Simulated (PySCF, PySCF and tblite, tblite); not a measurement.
# C₅H₇NOS: a path driven as rotation about a bond, and NMR exchange

Aim: the barrier and rate of rotation about a bond in C₅H₇NOS (`C#CC(=S)N(C)OC`), and what it does to NMR lines.

Computed with tblite 0.8.0 (tight binding) and PySCF 2.14.0 (DFT, with response routines of our own); each step states its level. Atoms count from 0 throughout.

### 1 The starting structure

15 atoms, charge 0, multiplicity 1; geometry from: force field or distance geometry start.

Bonds of the start (Å): C0–C1 1.21, C0–H8 1.06, C1–C2 1.45, C2–N4 1.40, C2–S3 1.66, C5–H10 1.09, C5–H11 1.09, C5–H9 1.10, C7–H12 1.11, C7–H13 1.09, C7–H14 1.10, N4–C5 1.46, N4–O6 1.44, O6–C7 1.43.

### 2 GFN2-xTB relaxation, start minimum

Job settings and geometry (Å):

```
{"job": {"xc": "GFN2-xTB", "basis": "xTB", "kind": "relax"}, "charge": 0, "multiplicity": 1}
C      2.818800    -0.339700    -1.125900
C      1.808900    -0.753700    -0.610200
C      0.618000    -1.264100     0.034900
S      0.677300    -2.873500     0.441200
N     -0.445300    -0.383000     0.293400
C     -1.818300    -0.850600     0.440000
O     -0.441800     0.744400    -0.599000
C     -0.155100     1.917500     0.173900
H      3.698200     0.027700    -1.592000
H     -1.875100    -1.580300     1.259200
H     -2.148000    -1.319000    -0.491600
H     -2.466500    -0.005500     0.681200
H     -0.956800     2.086700     0.916700
H      0.812400     1.826300     0.667300
H     -0.131200     2.774700    -0.511100
```

The run is started by

```sh
$ OMP_NUM_THREADS=1 python ens_run.py task.json out
```

The driver reads the study from task.json and runs its stages one after another.

The log of the run:

```text
step      E/eV     max force
  0    -663.25617    1.615
  1    -663.33443    1.252
  2    -663.35705    3.158
  3    -663.42102    0.816
  4    -663.44112    0.486
  5    -663.47240    0.317
  6    -663.48632    0.283
  7    -663.49536    0.247
  8    -663.50232    0.219
  9    -663.50947    0.249
 10    -663.51524    0.215
 11    -663.51986    0.182
 12    -663.52406    0.174
 13    -663.52834    0.188
 14    -663.53200    0.151
 15    -663.53432    0.104
 16    -663.53573    0.084
 17    -663.53700    0.108
 18    -663.53862    0.153
 19    -663.54054    0.146
 20    -663.54225    0.092
 21    -663.54353    0.096
 22    -663.54468    0.101
 23    -663.54605    0.105
 24    -663.54756    0.087
 25    -663.54884    0.079
 26    -663.54986    0.097
 27    -663.55087    0.099
 28    -663.55202    0.103
 29    -663.55316    0.090
 30    -663.55405    0.085
 31    -663.55467    0.058
 32    -663.55510    0.044
 33    -663.55538    0.035
 34    -663.55554    0.022
 35    -663.55563    0.020
 36    -663.55571    0.022
 37    -663.55578    0.020
 38    -663.55583    0.013
 39    -663.55586    0.014
 40    -663.55590    0.018
 41    -663.55594    0.018
 42    -663.55598    0.015
 43    -663.55604    0.018
 44    -663.55610    0.019
 45    -663.55618    0.022
 46    -663.55628    0.023
 47    -663.55641    0.028
 48    -663.55655    0.029
 49    -663.55669    0.029
 50    -663.55681    0.028
 51    -663.55692    0.027
 52    -663.55706    0.027
 53    -663.55722    0.025
 54    -663.55736    0.026
 55    -663.55745    0.023
 56    -663.55750    0.020
 57    -663.55756    0.019
 58    -663.55764    0.021
 59    -663.55771    0.019
 60    -663.55777    0.013
 61    -663.55780    0.013
 62    -663.55782    0.011
 63    -663.55784    0.010
 64    -663.55786    0.009
 65    -663.55787    0.013
 66    -663.55787    0.034
 67    -663.55788    0.008
 68    -663.55789    0.016
 69    -663.55792    0.037
 70    -663.55796    0.043
 71    -663.55802    0.033
 72    -663.55807    0.017
 73    -663.55809    0.011
 74    -663.55811    0.015
 75    -663.55812    0.011
 76    -663.55813    0.008
 77    -663.55814    0.008
 78    -663.55815    0.009
 79    -663.55816    0.007
 80    -663.55816    0.007
 81    -663.55817    0.006
 82    -663.55817    0.005
 83    -663.55817    0.005
 84    -663.55818    0.005
 85    -663.55818    0.007
 86    -663.55819    0.009
 87    -663.55820    0.011
 88    -663.55822    0.013
 89    -663.55824    0.015
 90    -663.55827    0.027
 91    -663.55832    0.033
 92    -663.55838    0.031
 93    -663.55846    0.030
 94    -663.55856    0.034
 95    -663.55868    0.028
 96    -663.55878    0.039
 97    -663.55879    0.027
 98    -663.55889    0.026
 99    -663.55894    0.024
100    -663.55902    0.021
101    -663.55906    0.014
102    -663.55909    0.022
103    -663.55913    0.016
104    -663.55917    0.022
105    -663.55924    0.030
106    -663.55929    0.017
107    -663.55934    0.020
108    -663.55947    0.034
109    -663.55960    0.037
110    -663.55984    0.050
111    -663.56026    0.062
112    -663.56026    0.089
113    -663.56081    0.052
114    -663.56105    0.046
115    -663.56165    0.048
116    -663.56137    0.138
117    -663.56237    0.046
118    -663.56280    0.037
119    -663.56175    0.207
120    -663.56340    0.044
121    -663.56364    0.033
122    -663.56300    0.143
123    -663.56391    0.021
124    -663.56402    0.018
125    -663.56414    0.034
126    -663.56421    0.017
127    -663.56429    0.016
128    -663.56436    0.023
129    -663.56440    0.021
130    -663.56443    0.026
131    -663.56446    0.026
132    -663.56450    0.013
133    -663.56454    0.015
134    -663.56457    0.017
135    -663.56464    0.022
136    -663.56471    0.029
137    -663.56479    0.025
138    -663.56486    0.023
139    -663.56494    0.031
140    -663.56503    0.032
141    -663.56512    0.029
142    -663.56521    0.022
143    -663.56526    0.015
144    -663.56530    0.014
145    -663.56532    0.012
146    -663.56534    0.008
147    -663.56536    0.006
148    -663.56536    0.008
149    -663.56537    0.010
150    -663.56538    0.013
151    -663.56539    0.010
152    -663.56539    0.007
153    -663.56540    0.004
154    -663.56540    0.004
155    -663.56541    0.004
156    -663.56542    0.006
157    -663.56542    0.008
158    -663.56543    0.011
159    -663.56544    0.012
160    -663.56545    0.011
161    -663.56546    0.008
162    -663.56547    0.008
163    -663.56548    0.008
164    -663.56549    0.010
165    -663.56551    0.010
166    -663.56552    0.009
167    -663.56553    0.008
168    -663.56554    0.006
169    -663.56554    0.007
170    -663.56555    0.007
171    -663.56555    0.005
172    -663.56556    0.004
173    -663.56556    0.003
```

Gain 0.309 eV; displacement 0.35 Å root mean square.

### 3 Relaxed scan, rotation

Job settings and geometry (Å):

```
{"job": {"xc": "GFN2-xTB", "basis": "xTB", "coordinate": [["t", [1, 2, 4, 5], 0.25], ["t", [1, 2, 4, 6], 0.25], ["t", [3, 2, 4, 5], 0.25], ["t", [3, 2, 4, 6], 0.25]], "kind": "drive"}, "charge": 0, "multiplicity": 1}
C      2.804610    -0.306813    -1.119361
C      1.745274    -0.674595    -0.685914
C      0.553575    -1.193277    -0.139011
S      0.527427    -2.715306     0.501985
N     -0.540720    -0.416865    -0.151429
C     -1.801594    -0.850734     0.387605
O     -0.483471     0.869660    -0.676171
C     -0.110473     1.844959     0.284549
H      3.723314     0.018634    -1.508174
H     -1.748074    -0.953353     1.475042
H     -2.064511    -1.821666    -0.035013
H     -2.557076    -0.116859     0.116781
H     -0.837796     1.898445     1.100158
H      0.885073     1.640384     0.687823
H     -0.099971     2.785377    -0.260781
```

The log of the run:

```text
point  coordinate     E/eV
  0     13.700     -663.51804
  1     28.100     -663.38673
  2     42.700     -663.20729
  3     57.700     -662.99263
  4     73.200     -662.79839
  5     89.100     -662.68063
  6    105.400     -662.70932
  7    121.100     -662.85457
  8    136.400     -663.09387
  9    150.800     -663.31207
 10    165.200     -663.42351
 11    179.600     -663.46393
```

The highest point is number 5, 19.3 kcal/mol above the first.

### 4 Nudged elastic band, leg 1

The job, as its differences from that of step 3:

```diff
@@ -1,2 +1,2 @@
-{"job": {"xc": "GFN2-xTB", "basis": "xTB", "coordinate": [["t", [1, 2, 4, 5], 0.25], ["t", [1, 2, 4, 6], 0.25], ["t", [3, 2, 4, 5], 0.25], ["t", [3, 2, 4, 6], 0.25]], "kind": "drive"}, "charge": 0, "multiplicity": 1}
+{"job": {"xc": "GFN2-xTB", "basis": "xTB", "kind": "neb"}, "charge": 0, "multiplicity": 1}
 C      2.804610    -0.306813    -1.119361
```

The log of the run:

```text
image   E - E0 / eV
  0       0.0000
  1       0.2283
  2       0.6710
  3       0.8861
  4       0.4524
  5       0.1879
  6       0.0986
```

The run did not converge, so its numbers are no properties of the molecule.

### 5 Saddle search, leg 1

Job settings and geometry (Å):

```
{"job": {"xc": "GFN2-xTB", "basis": "xTB", "kind": "saddle"}, "charge": 0, "multiplicity": 1}
C      2.608652    -0.471321    -0.003709
C      1.518961    -0.769883    -0.425150
C      0.268664    -1.191506    -0.908215
S      0.177823    -2.441158    -1.952358
N     -0.930893    -0.549757    -0.495081
C     -1.269904    -0.734303     0.897141
O     -0.982243     0.785808    -0.950984
C     -0.328819     1.785182    -0.190834
H      3.560458    -0.210554     0.355901
H     -0.508424    -0.349120     1.589210
H     -1.388301    -1.804335     1.062258
H     -2.222663    -0.240873     1.083024
H     -0.877088     2.019731     0.727710
H      0.702555     1.513792     0.051551
H     -0.328778     2.658297    -0.840463
```

The log of the run:

```text
step      E/eV     max force
  0    -662.68063   0.1033
  1    -662.67752   0.0912
  2    -662.67293   0.2160
  3    -662.67664   0.0503
  4    -662.67502   0.0660
  5    -662.67453   0.0787
  6    -662.67566   0.0535
  7    -662.67662   0.1152
  8    -662.67638   0.0249
  9    -662.67707   0.0410
 10    -662.67758   0.0483
 11    -662.67798   0.0285
 12    -662.67811   0.0199
 13    -662.67817   0.0105
 14    -662.67819   0.0042
 15    -662.67819   0.0010
lowest wavenumbers (cm-1): -96.7 74.5 119.7 145.1 192.9 203.7
```

Point group C1; 1 imaginary mode, 97i cm⁻¹, carried by S3, C5, C7, C1. Steps downhill from it reached both ends.

### 6 Saddle search, other pyramid

Job settings and geometry (Å):

```
{"job": {"xc": "GFN2-xTB", "basis": "xTB", "kind": "saddle"}, "charge": 0, "multiplicity": 1}
C      2.543105    -0.491841     0.157171
C      1.485732    -0.779770    -0.346235
C      0.256350    -1.152475    -0.916264
S      0.196228    -2.323316    -2.047665
N     -0.956026    -0.541390    -0.487154
C     -1.651142     0.171734    -1.538575
O     -1.772230    -1.397856     0.276620
C     -2.459831    -2.441671    -0.386880
H      3.470920    -0.241709     0.581000
H     -1.904870    -0.450155    -2.408591
H     -1.003034     0.984025    -1.863850
H     -2.557785     0.593852    -1.108336
H     -3.146060    -2.061932    -1.149861
H     -1.776295    -3.169397    -0.834494
H     -3.032533    -2.921589     0.403948
```

The log of the run:

```text
step      E/eV     max force
  0    -662.67266   0.8989
  1    -662.73738   0.2296
  2    -662.74391   0.0290
  3    -662.74277   0.1812
  4    -662.74412   0.0153
  5    -662.74418   0.0245
  6    -662.74420   0.0000
lowest wavenumbers (cm-1): -90.3 97.6 116.3 144.6 189.3 202.9
```

Point group C1; 1 imaginary mode, 90i cm⁻¹, carried by C5, S3, C7, C0. Steps downhill from it reached both ends.

### 7 Shieldings, start: B3LYP/pcSseg-1 in methanol

Job settings and geometry (Å):

```
{"job": {"kind": "nmr", "xc": "B3LYP", "basis": "pcSseg-1", "solvent": "methanol", "pop": false}, "charge": 0, "multiplicity": 1}
C      2.804610    -0.306813    -1.119361
C      1.745274    -0.674595    -0.685914
C      0.553575    -1.193277    -0.139011
S      0.527427    -2.715306     0.501985
N     -0.540720    -0.416865    -0.151429
C     -1.801594    -0.850734     0.387605
O     -0.483471     0.869660    -0.676171
C     -0.110473     1.844959     0.284549
H      3.723314     0.018634    -1.508174
H     -1.748074    -0.953353     1.475042
H     -2.064511    -1.821666    -0.035013
H     -2.557076    -0.116859     0.116781
H     -0.837796     1.898445     1.100158
H      0.885073     1.640384     0.687823
H     -0.099971     2.785377    -0.260781
```

The log of the run:

```text
coarse grid: 13544 points
cycle   1  E = -722.5697643947  dE =  1.219e+00  |g| = 7.035e-01  |ddm| = 3.746e+00
cycle   2  E = -722.3112549853  dE =  2.585e-01  |g| = 1.327e+00  |ddm| = 1.720e+00
cycle   3  E = -722.6718733457  dE = -3.606e-01  |g| = 1.701e-01  |ddm| = 1.199e+00
cycle   4  E = -722.6772963683  dE = -5.423e-03  |g| = 9.098e-02  |ddm| = 2.454e-01
cycle   5  E = -722.6791009346  dE = -1.805e-03  |g| = 3.543e-02  |ddm| = 9.074e-02
cycle   6  E = -722.6793670658  dE = -2.661e-04  |g| = 8.077e-03  |ddm| = 3.061e-02
cycle   7  E = -722.6793816670  dE = -1.460e-05  |g| = 3.434e-03  |ddm| = 1.004e-02
cycle   8  E = -722.6793840873  dE = -2.420e-06  |g| = 6.086e-04  |ddm| = 3.090e-03
final grid: 127592 points
cycle   9  E = -722.7518401301  dE = -3.113e-05  |g| = 6.702e-03  |ddm| = 5.249e-02
cycle  10  E = -722.7518304418  dE =  9.688e-06  |g| = 9.411e-03  |ddm| = 1.302e-02
cycle  11  E = -722.7518497996  dE = -1.936e-05  |g| = 2.043e-03  |ddm| = 8.547e-03
cycle  12  E = -722.7518506592  dE = -8.595e-07  |g| = 3.301e-04  |ddm| = 1.771e-03
cycle  13  E = -722.7518506771  dE = -1.795e-08  |g| = 1.564e-04  |ddm| = 3.552e-04
cycle  14  E = -722.7518506820  dE = -4.897e-09  |g| = 5.492e-05  |ddm| = 1.561e-04
cycle  15  E = -722.7518506827  dE = -6.348e-10  |g| = 1.898e-05  |ddm| = 4.959e-05
converged SCF energy = -722.7518506827

GIAO shielding tensors (ppm)
atom      isotropic    diamagn.    paramagn.     s11        s22        s33       span
  0 C       83.256     257.069    -173.813     23.826     40.392    185.550    161.724
  1 C      102.242     251.478    -149.236     -4.671     10.963    300.435    305.106
  2 C       -0.119     252.119    -252.238   -113.805      5.990    107.459    221.264
  3 S      129.335    1056.453    -927.118   -296.388    109.458    574.935    871.323
  4 N        3.917     326.965    -323.048   -116.661     59.835     68.576    185.237
  5 C      138.958     243.402    -104.444    117.899    128.482    170.493     52.593
  6 O      138.293     394.585    -256.291      4.782     78.748    331.350    326.568
  7 C      116.348     245.973    -129.626     79.724     92.242    177.077     97.353
  8 H       27.842      33.438      -5.596     24.057     24.302     35.166     11.110
  9 H       28.038      28.351      -0.313     24.844     25.330     33.938      9.094
 10 H       27.594      27.682      -0.088     23.087     26.706     32.990      9.903
 11 H       28.204      28.708      -0.504     23.983     27.533     33.097      9.113
 12 H       27.602      30.010      -2.408     23.780     26.102     32.923      9.143
 13 H       27.634      30.592      -2.959     23.299     27.547     32.055      8.756
 14 H       27.722      28.994      -1.273     24.533     24.918     33.714      9.182
```

Wall time 23 s (1 thread of INTEL XEON PLATINUM 8581C at 2.10GHz, shared host); peak memory 1 GiB.

In short: HOMO -6.35 eV, LUMO -2.13 eV; dipole 5.82 D.

### 8 Shieldings: B3LYP/pcSseg-1 in methanol

Job settings and geometry (Å):

```
{"job": {"kind": "nmr", "xc": "B3LYP", "basis": "pcSseg-1", "solvent": "methanol", "pop": false}, "charge": 0, "multiplicity": 1}
C      2.497531    -0.448207     0.147528
C      1.445919    -0.779839    -0.338302
C      0.262986    -1.223449    -0.945323
S      0.315761    -2.414993    -2.073420
N     -0.914162    -0.571130    -0.494697
C     -1.619394     0.158923    -1.525409
O     -1.725233    -1.432291     0.276172
C     -2.494617    -2.416928    -0.388610
H      3.403640    -0.145939     0.583847
H     -1.883034    -0.458843    -2.394392
H     -0.968387     0.968460    -1.852568
H     -2.518506     0.582535    -1.081683
H     -3.242045    -1.973588    -1.053033
H     -1.872616    -3.122310    -0.948728
H     -2.995312    -2.945893     0.419453
```

The log of the run:

```text
coarse grid: 13544 points
cycle   1  E = -722.5551325605  dE =  1.125e+00  |g| = 6.330e-01  |ddm| = 3.754e+00
cycle   2  E = -722.4132487705  dE =  1.419e-01  |g| = 1.055e+00  |ddm| = 1.521e+00
cycle   3  E = -722.6310944900  dE = -2.178e-01  |g| = 1.736e-01  |ddm| = 1.048e+00
cycle   4  E = -722.6371390678  dE = -6.045e-03  |g| = 7.899e-02  |ddm| = 2.085e-01
cycle   5  E = -722.6385671855  dE = -1.428e-03  |g| = 2.719e-02  |ddm| = 7.398e-02
cycle   6  E = -722.6387165344  dE = -1.493e-04  |g| = 7.266e-03  |ddm| = 2.489e-02
cycle   7  E = -722.6387291657  dE = -1.263e-05  |g| = 1.975e-03  |ddm| = 8.668e-03
cycle   8  E = -722.6387300170  dE = -8.514e-07  |g| = 6.295e-04  |ddm| = 2.766e-03
final grid: 127592 points
cycle   9  E = -722.7121970572  dE = -3.545e-05  |g| = 6.201e-03  |ddm| = 7.198e-02
cycle  10  E = -722.7121897132  dE =  7.344e-06  |g| = 8.657e-03  |ddm| = 1.165e-02
cycle  11  E = -722.7122050416  dE = -1.533e-05  |g| = 1.702e-03  |ddm| = 7.529e-03
cycle  12  E = -722.7122056150  dE = -5.734e-07  |g| = 3.574e-04  |ddm| = 1.626e-03
cycle  13  E = -722.7122056389  dE = -2.385e-08  |g| = 1.800e-04  |ddm| = 4.306e-04
cycle  14  E = -722.7122056464  dE = -7.533e-09  |g| = 4.722e-05  |ddm| = 1.992e-04
cycle  15  E = -722.7122056469  dE = -4.895e-10  |g| = 1.247e-05  |ddm| = 4.666e-05
converged SCF energy = -722.7122056469

GIAO shielding tensors (ppm)
atom      isotropic    diamagn.    paramagn.     s11        s22        s33       span
  0 C       84.853     255.259    -170.407     11.821     56.085    186.653    174.832
  1 C       87.208     251.592    -164.384    -13.062     -9.941    284.627    297.690
  2 C      -59.122     256.962    -316.084   -239.370    -43.725    105.728    345.098
  3 S     -633.577    1055.864   -1689.441  -1920.899   -631.156    651.324   2572.223
  4 N      103.152     325.718    -222.566     23.382     75.032    211.041    187.659
  5 C      140.758     245.799    -105.040    110.395    134.366    177.514     67.119
  6 O      161.191     398.579    -237.388      4.858    126.968    351.748    346.890
  7 C      126.525     241.462    -114.937     93.802    110.253    175.521     81.719
  8 H       27.573      32.892      -5.319     23.231     24.316     35.172     11.942
  9 H       28.591      29.768      -1.177     24.755     27.935     33.082      8.327
 10 H       28.897      30.174      -1.277     24.751     27.171     34.770     10.020
 11 H       28.883      30.332      -1.449     25.670     26.367     34.612      8.941
 12 H       27.788      27.779       0.009     24.439     26.132     32.793      8.355
 13 H       27.601      28.627      -1.027     22.435     28.409     31.957      9.522
 14 H       28.248      27.121       1.126     24.173     25.891     34.679     10.506
```

Run time: 28 s. Hardware: 1 thread of INTEL XEON PLATINUM 8581C at 2.10GHz, shared host; peak memory 0.93 GiB.

In short: HOMO -6.48 eV, LUMO -3.39 eV; dipole 1.39 D.

Orbitals, density, ELF and potential are computed afterwards from the orbital file.

Frontier orbitals at B3LYP/pcSseg-1, with the share of their density that lies nearest to each atom:

```tsv
orbital	energy (eV)	lies on
HOMO	-6.48	S3 46 %; N4 27 %; O6 8 %
LUMO	-3.39	S3 36 %; C2 31 %; C0 16 %
```

ELF in a plane through or near 6 of the atoms.

Values, 10 rows by 14 columns:
```
0.00 0.00 0.00 0.00 0.00 0.00 0.00 0.00 0.00 0.00 0.00 0.00 0.00 0.00
0.00 0.00 0.00 0.00 0.00 0.00 0.00 0.00 0.00 0.00 0.00 0.00 0.00 0.00
0.00 0.00 0.00 0.00 0.01 0.00 0.00 0.00 0.04 0.08 0.01 0.00 0.00 0.00
0.00 0.00 0.03 0.33 0.48 0.13 0.16 0.01 0.62 0.59 0.12 0.00 0.00 0.00
0.00 0.00 0.91 0.69 0.87 0.76 0.49 0.08 0.48 0.79 0.49 0.00 0.00 0.00
0.00 0.00 0.40 0.60 0.84 0.76 0.78 0.75 0.03 0.99 0.97 0.00 0.00 0.00
0.00 0.00 0.00 0.21 0.36 0.05 0.07 0.42 0.59 0.01 0.00 0.00 0.00 0.00
0.00 0.00 0.00 0.00 0.00 0.01 0.99 0.95 0.58 0.05 0.00 0.00 0.00 0.00
0.00 0.00 0.00 0.00 0.00 0.00 0.87 0.56 0.03 0.00 0.00 0.00 0.00 0.00
0.00 0.00 0.00 0.00 0.00 0.00 0.00 0.00 0.00 0.00 0.00 0.00 0.00 0.00
```
The map spans 14.1 Å across and 9.8 Å up, centred on the molecule. Atoms in the plane (x, y in Å): C0 (-3.5, 0.5), C1 (-2.3, 0.3), C5 (0.5, -1.6), C7 (1.9, 1.0), H10 (-0.3, -2.3), H12 (2.6, 0.2).

log10 of the density (e/Å³) in the same plane.

Ten even steps from ' ' (-4.0) to '@' (1.4):
```
                                                        
                                                        
                                                        
                            ....::::::::..              
          ....::::::....::::::::--------::..            
        ..::------------------==++++++++--::            
      ::--====++++++==========++**##**++==::..          
    ..--==++************++++++**##@@##**==--..          
    ..--++**############********##%%##**++--..          
    ..--++**####%%@@##########****######++--..          
    ..--==++**############%%##**++++****==--..          
      ..--==++++++++++++**######**++====--::            
      ..::----==========++########++==--::..            
          ..::::------==**##%%%%##++--::..              
            ........::==**######**++--::                
                    ::==++****++==--::..                
                    ..--======----::..                  
                      ..::::::::....                    
                          ....                          
                                                        
```
The map spans 14.1 Å across and 9.8 Å up, centred on the molecule. Atoms in the plane (x, y in Å): C0 (-3.5, 0.5), C1 (-2.3, 0.3), C5 (0.5, -1.6), C7 (1.9, 1.0), H10 (-0.3, -2.3), H12 (2.6, 0.2).

On the surface of density 0.002 e/bohr³ the electrostatic potential runs from -1.74 V near O6 to 1.89 V near H8.

[end of part 1 of 2]

Hardware used for the timed runs behind this: one thread of Intel Xeon Platinum 8581C. The machines were shared with other jobs.
